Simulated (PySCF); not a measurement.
# C₆H₁₂BN: runs on many settings, part 3 of 3

PySCF 2.14.0. Atoms count from 0. The steps go on from the part before.

## 5. Excited states and response: WP04/def2-SVPD in benzene

Job settings and geometry (Å):

```
{"job": {"kind": "uv", "xc": "WP04", "basis": "def2-SVPD", "solvent": "benzene", "nstates": 6, "ntriplets": 2, "tda": false, "scf": {"conv": 1e-08}}, "charge": 0, "multiplicity": 1}
C     -1.680625     1.324345    -0.001133
C     -1.740434    -0.003009     0.028012
C     -2.861512    -0.687101     0.763383
B     -0.718199    -0.919255    -0.740833
N      0.648946    -0.791301    -0.573478
C      1.347912     0.087836     0.302482
C      2.472700     0.937656    -0.221719
C      2.762034    -0.217063     0.695554
H     -0.899176     1.845052    -0.530712
H     -2.418585     1.950324     0.481164
H     -3.566706     0.031934     1.177374
H     -2.460222    -1.290125     1.578220
H     -3.393435    -1.358916     0.091525
H     -1.101072    -1.739686    -1.489837
H      1.282385    -1.359039    -1.119579
H      0.692569     0.524470     1.044292
H      2.580701     1.940858     0.159682
H      2.740679     0.835143    -1.262603
H      3.075305    -0.009579     1.706858
H      3.231587    -1.091865     0.269525
```

Level: TDDFT WP04/def2-SVPD, vertical, IEF-PCM benzene (non-equilibrium linear response), core orbitals frozen in the response.

Standard output:

```text
final grid: 153912 points
cycle   1  E = -323.1970429842  dE =  7.572e-01  |g| = 7.313e-01  |ddm| = 9.439e+00
cycle   2  E = -323.1196627891  dE =  7.738e-02  |g| = 9.222e-01  |ddm| = 3.288e+00
cycle   3  E = -323.3380012991  dE = -2.183e-01  |g| = 1.425e-01  |ddm| = 1.708e+00
cycle   4  E = -323.3424476981  dE = -4.446e-03  |g| = 4.478e-02  |ddm| = 3.064e-01
cycle   5  E = -323.3428967634  dE = -4.491e-04  |g| = 1.265e-02  |ddm| = 9.146e-02
cycle   6  E = -323.3429360485  dE = -3.929e-05  |g| = 4.798e-03  |ddm| = 3.576e-02
cycle   7  E = -323.3429416853  dE = -5.637e-06  |g| = 1.882e-03  |ddm| = 1.094e-02
cycle   8  E = -323.3429425727  dE = -8.874e-07  |g| = 2.177e-04  |ddm| = 3.078e-03
cycle   9  E = -323.3429425829  dE = -1.026e-08  |g| = 9.918e-05  |ddm| = 6.234e-04
cycle  10  E = -323.3429425855  dE = -2.574e-09  |g| = 1.610e-05  |ddm| = 2.335e-04
converged SCF energy = -323.3429425855

Static polarisability (au): isotropic 100.643, principal 81.298 102.418 118.215

Singlet excitations
state   eV       nm        f      main configurations
  1   5.5486    223.5   0.14146   H->L 0.89, H-1->L 0.09
  2   6.0962    203.4   0.10287   H-1->L 0.72, H->L+1 0.16
  3   6.7202    184.5   0.00053   H-2->L 0.64, H-3->L 0.33
  4   6.8490    181.0   0.10071   H->L+1 0.58, H->L+2 0.29
  5   7.0682    175.4   0.00249   H-3->L 0.63, H-2->L 0.35
  6   7.1270    174.0   0.22414   H->L+2 0.63, H->L+1 0.17

Triplet excitations (Tamm-Dancoff, eV): 4.0570 4.9623
```

Wall time 94 s (1 thread of Arm Neoverse N1, shared host); peak memory 1.1 GiB.

This run: HOMO -7.89 eV, LUMO -2.10 eV; lowest singlet 5.55 eV.

## 6. NMR shieldings: B97-D/cc-pVDZ

Settings changed since step 5:

```diff
@@ -1,2 +1,2 @@
-{"job": {"kind": "uv", "xc": "WP04", "basis": "def2-SVPD", "solvent": "benzene", "nstates": 6, "ntriplets": 2, "tda": false, "scf": {"conv": 1e-08}}, "charge": 0, "multiplicity": 1}
+{"job": {"kind": "nmr", "xc": "B97-D", "basis": "cc-pVDZ", "pop": false}, "charge": 0, "multiplicity": 1}
 C     -1.680625     1.324345    -0.001133
```

Level: GIAO B97-D/cc-pVDZ NMR shielding, non-relativistic, gas phase.

Standard output:

```text
coarse grid: 16104 points
cycle   1  E = -315.0881044903  dE =  7.692e-01  |g| = 6.138e-01  |ddm| = 8.900e+00
cycle   2  E = -314.9958369483  dE =  9.227e-02  |g| = 8.562e-01  |ddm| = 3.091e+00
cycle   3  E = -315.1960665325  dE = -2.002e-01  |g| = 1.255e-01  |ddm| = 1.681e+00
cycle   4  E = -315.1994835945  dE = -3.417e-03  |g| = 5.658e-02  |ddm| = 2.470e-01
cycle   5  E = -315.2002659708  dE = -7.824e-04  |g| = 1.703e-02  |ddm| = 1.010e-01
cycle   6  E = -315.2003413439  dE = -7.537e-05  |g| = 7.511e-03  |ddm| = 3.785e-02
cycle   7  E = -315.2003550334  dE = -1.369e-05  |g| = 2.557e-03  |ddm| = 1.261e-02
cycle   8  E = -315.2003566552  dE = -1.622e-06  |g| = 2.608e-04  |ddm| = 4.133e-03
final grid: 153912 points
cycle   9  E = -315.2124688622  dE = -7.185e-05  |g| = 8.239e-03  |ddm| = 9.062e-02
cycle  10  E = -315.2124075659  dE =  6.130e-05  |g| = 1.766e-02  |ddm| = 3.829e-02
cycle  11  E = -315.2124865030  dE = -7.894e-05  |g| = 1.589e-03  |ddm| = 2.508e-02
cycle  12  E = -315.2124871322  dE = -6.292e-07  |g| = 4.537e-04  |ddm| = 3.119e-03
cycle  13  E = -315.2124871745  dE = -4.231e-08  |g| = 2.266e-04  |ddm| = 9.119e-04
cycle  14  E = -315.2124871890  dE = -1.454e-08  |g| = 4.686e-05  |ddm| = 3.920e-04
cycle  15  E = -315.2124871896  dE = -5.532e-10  |g| = 1.366e-05  |ddm| = 9.217e-05
converged SCF energy = -315.2124871896

GIAO shielding tensors (ppm)
atom      isotropic    diamagn.    paramagn.     s11        s22        s33       span
  0 C       80.934     259.511    -178.577     -7.505     92.542    157.764    165.268
  1 C       50.011     251.013    -201.003    -50.222     23.427    176.827    227.049
  2 C      166.816     247.348     -80.532    150.867    158.749    190.833     39.966
  3 B       78.561     212.109    -133.548     48.239     68.166    119.278     71.039
  4 N      132.387     305.792    -173.406     51.395    162.002    183.762    132.367
  5 C      161.816     247.760     -85.944    124.755    150.437    210.257     85.502
  6 C      182.951     254.009     -71.058    153.382    181.859    213.612     60.230
  7 C      183.041     254.298     -71.257    154.908    181.677    212.537     57.629
  8 H       26.639      37.860     -11.221     23.101     26.657     30.159      7.058
  9 H       26.301      31.847      -5.546     23.580     26.476     28.846      5.266
 10 H       30.142      28.638       1.503     27.392     29.124     33.909      6.517
 11 H       29.968      31.595      -1.627     26.540     28.976     34.387      7.847
 12 H       29.710      28.089       1.621     26.487     28.269     34.375      7.888
 13 H       27.005      34.203      -7.197     26.057     26.603     28.355      2.298
 14 H       28.094      33.258      -5.165     22.242     29.883     32.155      9.913
 15 H       28.529      37.039      -8.510     22.209     28.873     34.503     12.294
 16 H       31.320      31.820      -0.500     26.289     27.780     39.892     13.603
 17 H       31.709      32.428      -0.720     27.031     29.466     38.629     11.598
 18 H       31.220      30.678       0.542     25.753     27.852     40.056     14.304
 19 H       31.669      31.481       0.188     26.845     29.456     38.706     11.861
```

It took 61 s on 1 thread of Arm Neoverse N1, shared host; peak memory 0.7 GiB.

In short: δ C1 144.3, C0 113.3, C5 32.4, C2 27.4, H9 5.56, H8 5.23 ppm.

## 7. Side by side: NMR shifts

Shifts (ppm) of some atoms, chosen among heavy atoms and hydrogens apart, means over like atoms, with basis size and wall time:

| run | C1 | C0 | C5 | C6 | H9 | H8 | N4 | functions | time |
| --- | --- | --- | --- | --- | --- | --- | --- | --- | --- |
| PBE0/pcSseg-1 | 158.5 | 127.1 | 31.1 | 10.3 | 5.81 | 5.39 | 149.2 | 196 | 51 s |
| B97-D/cc-pVDZ | 144.3 | 113.3 | 32.4 | 11.3 | 5.56 | 5.23 | 137.4 | 172 | 61 s |

## 8. Comparing the runs: electronic excitations

Excitations and ground-state properties, with basis size and wall time:

| run | lowest singlet (eV) | brightest (eV) | f | gap (eV) | α (Å³) | μ (D) | functions | time |
| --- | --- | --- | --- | --- | --- | --- | --- | --- |
| PBE0/def2-SVPD | 5.78 | 5.78 | 0.123 | 6.67 | 13.88 | 1.66 | 256 | 89 s |
| WP04/def2-SVPD in benzene | 5.55 | 7.13 | 0.224 | 5.79 | 14.91 | 1.78 | 256 | 94 s |

## 9. What came out

The summary covers parts 1 to 3.

| quantity | value |
| --- | --- |
| ¹³C shifts against TMS (PBE0/pcSseg-1, means over atoms taken as alike) | 158.5, 127.1, 31.1, 27.8, 10.3 ppm |
| ¹H shifts against TMS (PBE0/pcSseg-1, means over atoms taken as alike) | 5.81, 5.39, 4.90, 3.77, 3.32, 1.99, 0.68, 0.28 ppm |
| ¹¹B shifts against BF3·OEt2 (PBE0/pcSseg-1) | 35.8 ppm |
| ¹⁵N shifts against NH3 (PBE0/pcSseg-1) | 149.2 ppm |
| lowest singlet (PBE0/def2-SVPD) | 5.78 eV (215 nm), f = 0.123 |
| lowest triplet | 4.07 eV |
| largest coupling of the table (PBE0/def2-SVP) | ¹J(C,H) C5–H15, 226.9 Hz |
| range of the shift of C1 | 144.3 to 158.5 ppm |
| range of the lowest singlet | 5.55 to 5.78 eV |

What this shows: Single values in the summary come from the first run of each kind that ended normally (PBE0/pcSseg-1; PBE0/def2-SVPD; PBE0/def2-SVP), which need not be the best level. C1 (fully substituted alkene carbon) lies farthest downfield among carbon, at 158.5 ppm; an sp2 carbon of a C=C bond. At PBE0/pcSseg-1: The widest tensor belongs to C1: span 266 ppm, with a paramagnetic part of -233 ppm. The lowest singlet, at 5.78 eV, is HOMO→LUMO 0.94 and is bright. The lowest triplet lies 1.71 eV below the lowest singlet (triplets in Tamm-Dancoff, singlets in full TDDFT). Of the pairs tabulated at PBE0/def2-SVP, C5–H15 couples most strongly (226.9 Hz; Fermi contact 225.8 Hz). Couplings across rotatable bonds belong to this one conformer; where others are populated, the observed values are averages. Among the atoms with a shift in every run: In ppm, C1 moves most: its shift spreads over 14.3 ppm, from 144.3 (B97-D/cc-pVDZ) to 158.5 (PBE0/pcSseg-1). The lowest singlet runs from 5.55 eV (WP04/def2-SVPD in benzene) to 5.78 eV (PBE0/def2-SVPD), while the orbital gap spans 5.79 to 6.67 eV. The lowest state need not be the same one in every run. Couplings from bases without tight functions are rough.
